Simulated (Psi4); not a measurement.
# triplet SnNH4F: levels of theory compared

Aim: a comparison of 3 runs (UBHLYP/def2-SVP, UM06-2X/def2-SVP, UPBE0/def2-SVP) of triplet SnNH4F. 

The results are computed with Psi4 1.11.

1 further run of the same task is left out (set aside as unsound or not needed).

## 1. The molecule

The species is SnNH4F (7 atoms), meant as a triplet with charge 0. As SMILES of the parent species, `[NH2][SnH2][F]`. The shape is that of a PBE0-D4/def2-TZVP optimisation. This is one conformer, not always the lowest. That shape belongs to the parent species and isn't relaxed for this state.

Bond lengths: N1–Sn2 1.995 Å, Sn2–F3 1.926 Å, N1–H4 1.008 Å, N1–H5 1.008 Å, Sn2–H6 1.699 Å, Sn2–H7 1.699 Å. Angles: N1–Sn2–F3 105.2°, N1–Sn2–H6 111.6°, N1–Sn2–H7 111.8°, F3–Sn2–H6 103.8°, F3–Sn2–H7 103.8°, Sn2–N1–H4 117.7°, Sn2–N1–H5 117.8°, H6–Sn2–H7 119.0°, H4–N1–H5 110.3°.

## 2. Energy and forces at UBHLYP/def2-SVP (core potential) (run 1)

File run.py:

```python
import psi4

psi4.set_memory('2200 MB')
psi4.set_num_threads(1)
psi4.set_output_file('run.log', False)

geom = psi4.geometry("""
0 3
N     -0.824600     0.088300    -0.943000
Sn     0.497700    -0.065100     0.542900
F      0.233900    -1.827500     1.272400
H     -1.584200     0.741400    -0.829600
H     -0.469500     0.125500    -1.885700
H      0.113100     0.971100     1.833800
H      2.094900    -0.101800    -0.036600
symmetry c1
no_reorient
no_com
""")

psi4.set_options({
    'basis': 'def2-SVP',
    'reference': 'uks',
    'puream': True,
    'e_convergence': 1e-09,
    'd_convergence': 1e-08,
    'scf_type': 'pk',
    'dft_radial_points': 99,
    'dft_spherical_points': 590,
    'maxiter': 100,
})

e_tot, wfn = psi4.gradient("bhhlyp", return_wfn=True)
psi4.oeprop(wfn, "MAYER_INDICES", "WIBERG_LOWDIN_INDICES", "QUADRUPOLE")
print('gradient / Eh bohr^-1')
print(e_tot.np.round(6))
print(f'energy = {wfn.energy():.10f} Eh')
```

The run is started by

```
$ python run.py
```

run.log:

```text
[...]
    !!!  WARNING: ECP capability is in beta. Please check occupations closely.  !!!
[...]
  Running in c1 symmetry.
[...]
  Nuclear repulsion =  145.283382765587589
[...]
  Multiplicity = 3
[...]
  Nalpha       = 22
  Nbeta        = 20
[...]
    Number of basis functions: 74
[...]
   @UKS iter   1:  -370.41575065624204   -1.32546e+00   1.15200e-02 ADIIS/DIIS
[...]
   @UKS iter  21:  -370.83149885130263   -1.64277e-11   9.07979e-09 DIIS
[...]
   @S^2 Observed:                2.005194609E+00
[...]
    Orbital Energies [Eh]
    ---------------------
    Alpha Occupied:
       1A    -25.227184     2A    -14.930625     3A     -5.415165
       4A     -3.702320     5A     -3.698739     6A     -3.695489
       7A     -1.250569     8A     -1.182545     9A     -1.164491
      10A     -1.162738    11A     -1.159111    12A     -1.141609
      13A     -1.076146    14A     -0.667671    15A     -0.637259
      16A     -0.533845    17A     -0.510451    18A     -0.455670
      19A     -0.451453    20A     -0.429198    21A     -0.383942
      22A     -0.109815
    Alpha Virtual:
      23A      0.025239    24A      0.057399    25A      0.095637
[...]
  @UKS Final Energy:  -370.83149885130263
   => Energetics <=
    Nuclear Repulsion Energy =            145.2833827655875893
    One-Electron Energy =                -881.4439537868495336
    Two-Electron Energy =                 384.5453718383140540
    DFT Exchange-Correlation Energy =     -19.2162996683547469
    Empirical Dispersion Energy =           0.0000000000000000
    VV10 Nonlocal Energy =                  0.0000000000000000
    Total Energy =                       -370.8314988513026265
[...]
  -Total Gradient:
     Atom            X                  Y                   Z
    ------   -----------------  -----------------  -----------------
       1        0.051568664686     0.001036159118     0.053836957052
       2       -0.065024006508    -0.004361268774    -0.066243836384
       3        0.002528756879     0.007869133019    -0.001887329790
       4        0.031403205353    -0.013242747362     0.000063916827
       5       -0.003706535567     0.006185661557     0.033381747912
       6       -0.004678500201    -0.000690866052    -0.013089158003
       7       -0.012120546884     0.003249549880    -0.006121041360
[...]
 Multipole Moments:
 ------------------------------------------------------------------------------------
     Multipole            Electronic (a.u.)      Nuclear  (a.u.)        Total (a.u.)
 ------------------------------------------------------------------------------------
 L = 1.  Multiply by 2.5417464519 to convert [e a0] to [Debye]
 Dipole X            :        -14.6214744           14.0531373           -0.5683371
 Dipole Y            :         30.3056109          -29.3387540            0.9668569
 Dipole Z            :        -31.1558545           30.0018589           -1.1539956
 Magnitude           :                                                    1.6092002
 L = 2.  Multiply by 1.3450342976 to convert [e a0^2] to [Debye ang]
 Quadrupole XX       :        -91.8742147           63.6834165          -28.1907982
 Quadrupole XY       :         22.9943510          -22.8778090            0.1165420
[...]
```

The script printed:

```text
gradient / Eh bohr^-1
[[ 5.1569e-02  1.0360e-03  5.3837e-02]
 [-6.5024e-02 -4.3610e-03 -6.6244e-02]
 [ 2.5290e-03  7.8690e-03 -1.8870e-03]
 [ 3.1403e-02 -1.3243e-02  6.4000e-05]
 [-3.7070e-03  6.1860e-03  3.3382e-02]
 [-4.6790e-03 -6.9100e-04 -1.3089e-02]
 [-1.2121e-02  3.2500e-03 -6.1210e-03]]
energy = -370.8314988513 Eh
```

It took 26 s on 1 thread of Intel Xeon Platinum 8488C (Sapphire Rapids), shared host; peak memory 0.96 GiB.

## 3. Energy and gradient at UM06-2X/def2-SVP (core potential) (run 2)

File fh4nsn.dat:

```
memory 2200 mb

molecule geom {
  0 3
  N     -0.824600     0.088300    -0.943000
  Sn     0.497700    -0.065100     0.542900
  F      0.233900    -1.827500     1.272400
  H     -1.584200     0.741400    -0.829600
  H     -0.469500     0.125500    -1.885700
  H      0.113100     0.971100     1.833800
  H      2.094900    -0.101800    -0.036600
  symmetry c1
  no_reorient
  no_com
}

set globals {
  reference uks
  puream true
  e_convergence 1e-09
  d_convergence 1e-08
  scf_type pk
  dft_radial_points 99
  dft_spherical_points 590
  maxiter 100
}

energy_value, wavefunction = gradient('m06-2x/def2-SVP', return_wfn=True)
```

The run is started by

```
$ psi4 -n 1 fh4nsn.dat fh4nsn.out
```

fh4nsn.out (excerpt; [...] marks lines left out):

```text
[...]
    !!!  WARNING: ECP capability is in beta. Please check occupations closely.  !!!
[...]
  Running in c1 symmetry.
[...]
  Nuclear repulsion =  145.283382765587589
[...]
  Multiplicity = 3
[...]
  Nalpha       = 22
  Nbeta        = 20
[...]
    Number of basis functions: 74
[...]
   @UKS iter   1:  -370.42434013578747   -1.25948e+00   1.15164e-02 ADIIS/DIIS
[...]
   @UKS iter  22:  -370.83359739002168   -1.01750e-11   6.08139e-09 DIIS
[...]
   @S^2 Observed:                2.005037491E+00
[...]
  @UKS Final Energy:  -370.83359739002168
   => Energetics <=
    Nuclear Repulsion Energy =            145.2833827655875893
    One-Electron Energy =                -880.9868235757353432
    Two-Electron Energy =                 382.6686368254686386
    DFT Exchange-Correlation Energy =     -17.7987934053425860
    Empirical Dispersion Energy =           0.0000000000000000
    VV10 Nonlocal Energy =                  0.0000000000000000
    Total Energy =                       -370.8335973900216800
[...]
 Multipole Moments:
 ------------------------------------------------------------------------------------
     Multipole            Electronic (a.u.)      Nuclear  (a.u.)        Total (a.u.)
 ------------------------------------------------------------------------------------
 L = 1.  Multiply by 2.5417464519 to convert [e a0] to [Debye]
 Dipole X            :        -14.7147755           14.0531373           -0.6616382
 Dipole Y            :         30.1563929          -29.3387540            0.8176389
 Dipole Z            :        -31.1693816           30.0018589           -1.1675227
 Magnitude           :                                                    1.5714349
[...]
  -Total Gradient:
     Atom            X                  Y                   Z
    ------   -----------------  -----------------  -----------------
       1        0.053385221446     0.013498913036     0.048546984607
       2       -0.068463055285    -0.015021152763    -0.063798415960
       3        0.005168184655     0.011037645435    -0.000902132909
       4        0.032252687942    -0.017932321572    -0.001185398169
       5       -0.007036951163     0.003811383830     0.036138714901
       6       -0.002475942509    -0.000481204034    -0.014460855113
       7       -0.013008632590     0.005148071919    -0.004570604778
[...]
```

It took 56 s on 1 thread of Intel Xeon Platinum 8488C (Sapphire Rapids), shared host; peak memory 1.1 GiB.

## 4. The energy at UPBE0/def2-SVP (core potential) (run 3)

File input.in:

```
memory 2200 MB

molecule {
  0 3
  N     -0.824600     0.088300    -0.943000
  Sn     0.497700    -0.065100     0.542900
  F      0.233900    -1.827500     1.272400
  H     -1.584200     0.741400    -0.829600
  H     -0.469500     0.125500    -1.885700
  H      0.113100     0.971100     1.833800
  H      2.094900    -0.101800    -0.036600
  symmetry c1
  no_reorient
  no_com
}

set globals {
  basis def2-SVP
  reference uks
  puream true
  e_convergence 1e-09
  d_convergence 1e-08
  scf_type pk
  dft_radial_points 99
  dft_spherical_points 590
  maxiter 100
}

E, wfn = energy("pbe0", return_wfn=True)
oeprop(wfn, "MAYER_INDICES", "WIBERG_LOWDIN_INDICES", "LOWDIN_CHARGES", title="PBE0")
print_variables()
```

The run is started by

```
$ psi4 -n 1 input.in input.out
```

input.out:

```text
[...]
    !!!  WARNING: ECP capability is in beta. Please check occupations closely.  !!!
[...]
  Running in c1 symmetry.
[...]
  Nuclear repulsion =  145.283382765587589
[...]
  Multiplicity = 3
[...]
  Nalpha       = 22
  Nbeta        = 20
[...]
    Number of basis functions: 74
[...]
   @UKS iter   1:  -370.36506980138859   -1.07415e+00   1.25114e-02 ADIIS/DIIS
[...]
   @UKS iter  20:  -370.81955332189784   -1.47793e-12   6.11645e-09 DIIS
[...]
   @S^2 Observed:                2.003512143E+00
[...]
    Orbital Energies [Eh]
    ---------------------
    Alpha Occupied:
       1A    -24.699638     2A    -14.508500     3A     -5.161443
       4A     -3.497708     5A     -3.494487     6A     -3.491146
       7A     -1.133027     8A     -1.077138     9A     -1.061357
      10A     -1.059537    11A     -1.056236    12A     -1.034878
      13A     -0.971029    14A     -0.601098    15A     -0.574925
      16A     -0.467909    17A     -0.448052    18A     -0.388309
      19A     -0.386090    20A     -0.364840    21A     -0.333691
      22A     -0.088974
    Alpha Virtual:
      23A     -0.007145    24A      0.021548    25A      0.066859
[...]
  @UKS Final Energy:  -370.81955332189784
   => Energetics <=
    Nuclear Repulsion Energy =            145.2833827655875893
    One-Electron Energy =                -881.4275600072828638
    Two-Electron Energy =                 393.3116519507152020
    DFT Exchange-Correlation Energy =     -27.9870280309177595
    Empirical Dispersion Energy =           0.0000000000000000
    VV10 Nonlocal Energy =                  0.0000000000000000
    Total Energy =                       -370.8195533218978426
[...]
 Multipole Moments:
 ------------------------------------------------------------------------------------
     Multipole            Electronic (a.u.)      Nuclear  (a.u.)        Total (a.u.)
 ------------------------------------------------------------------------------------
 L = 1.  Multiply by 2.5417464519 to convert [e a0] to [Debye]
 Dipole X            :        -14.5644893           14.0531373           -0.5113520
 Dipole Y            :         30.2534451          -29.3387540            0.9146911
 Dipole Z            :        -31.0662402           30.0018589           -1.0643813
 Magnitude           :                                                    1.4936694
[...]
```

Run time: 23 s. Hardware: 1 thread of Intel Xeon Platinum 8488C (Sapphire Rapids), shared host; peak memory 0.96 GiB.

## 5. Overview of the runs

```
run                              level      task  energy (Eh)  dipole moment (D)  HOMO energy (eV)   ⟨S²⟩  wall time
  1   UBHLYP/def2-SVP (core potential)  gradient  -370.831499               4.09             -2.99  2.005       26 s
  2  UM06-2X/def2-SVP (core potential)  gradient  -370.833597               3.99             -3.24  2.005       56 s
  3    UPBE0/def2-SVP (core potential)    energy  -370.819553               3.80             -2.42  2.004       23 s
```

## 6. Results

| quantity | value |
| --- | --- |
| run 3: total energy | -370.81955 Eh |
| run 3: dipole moment | 3.80 D |
| run 3: HOMO energy (highest over α and β) | -2.42 eV |
| run 3: ⟨S²⟩ | 2.004 |

What this shows: The dipole moment (its size) runs from 3.80 D (UPBE0/def2-SVP) to 4.09 D (UBHLYP/def2-SVP). Totals of different functionals can't be ranked against each other. All runs together took 1.8 min, the longest 56 s.
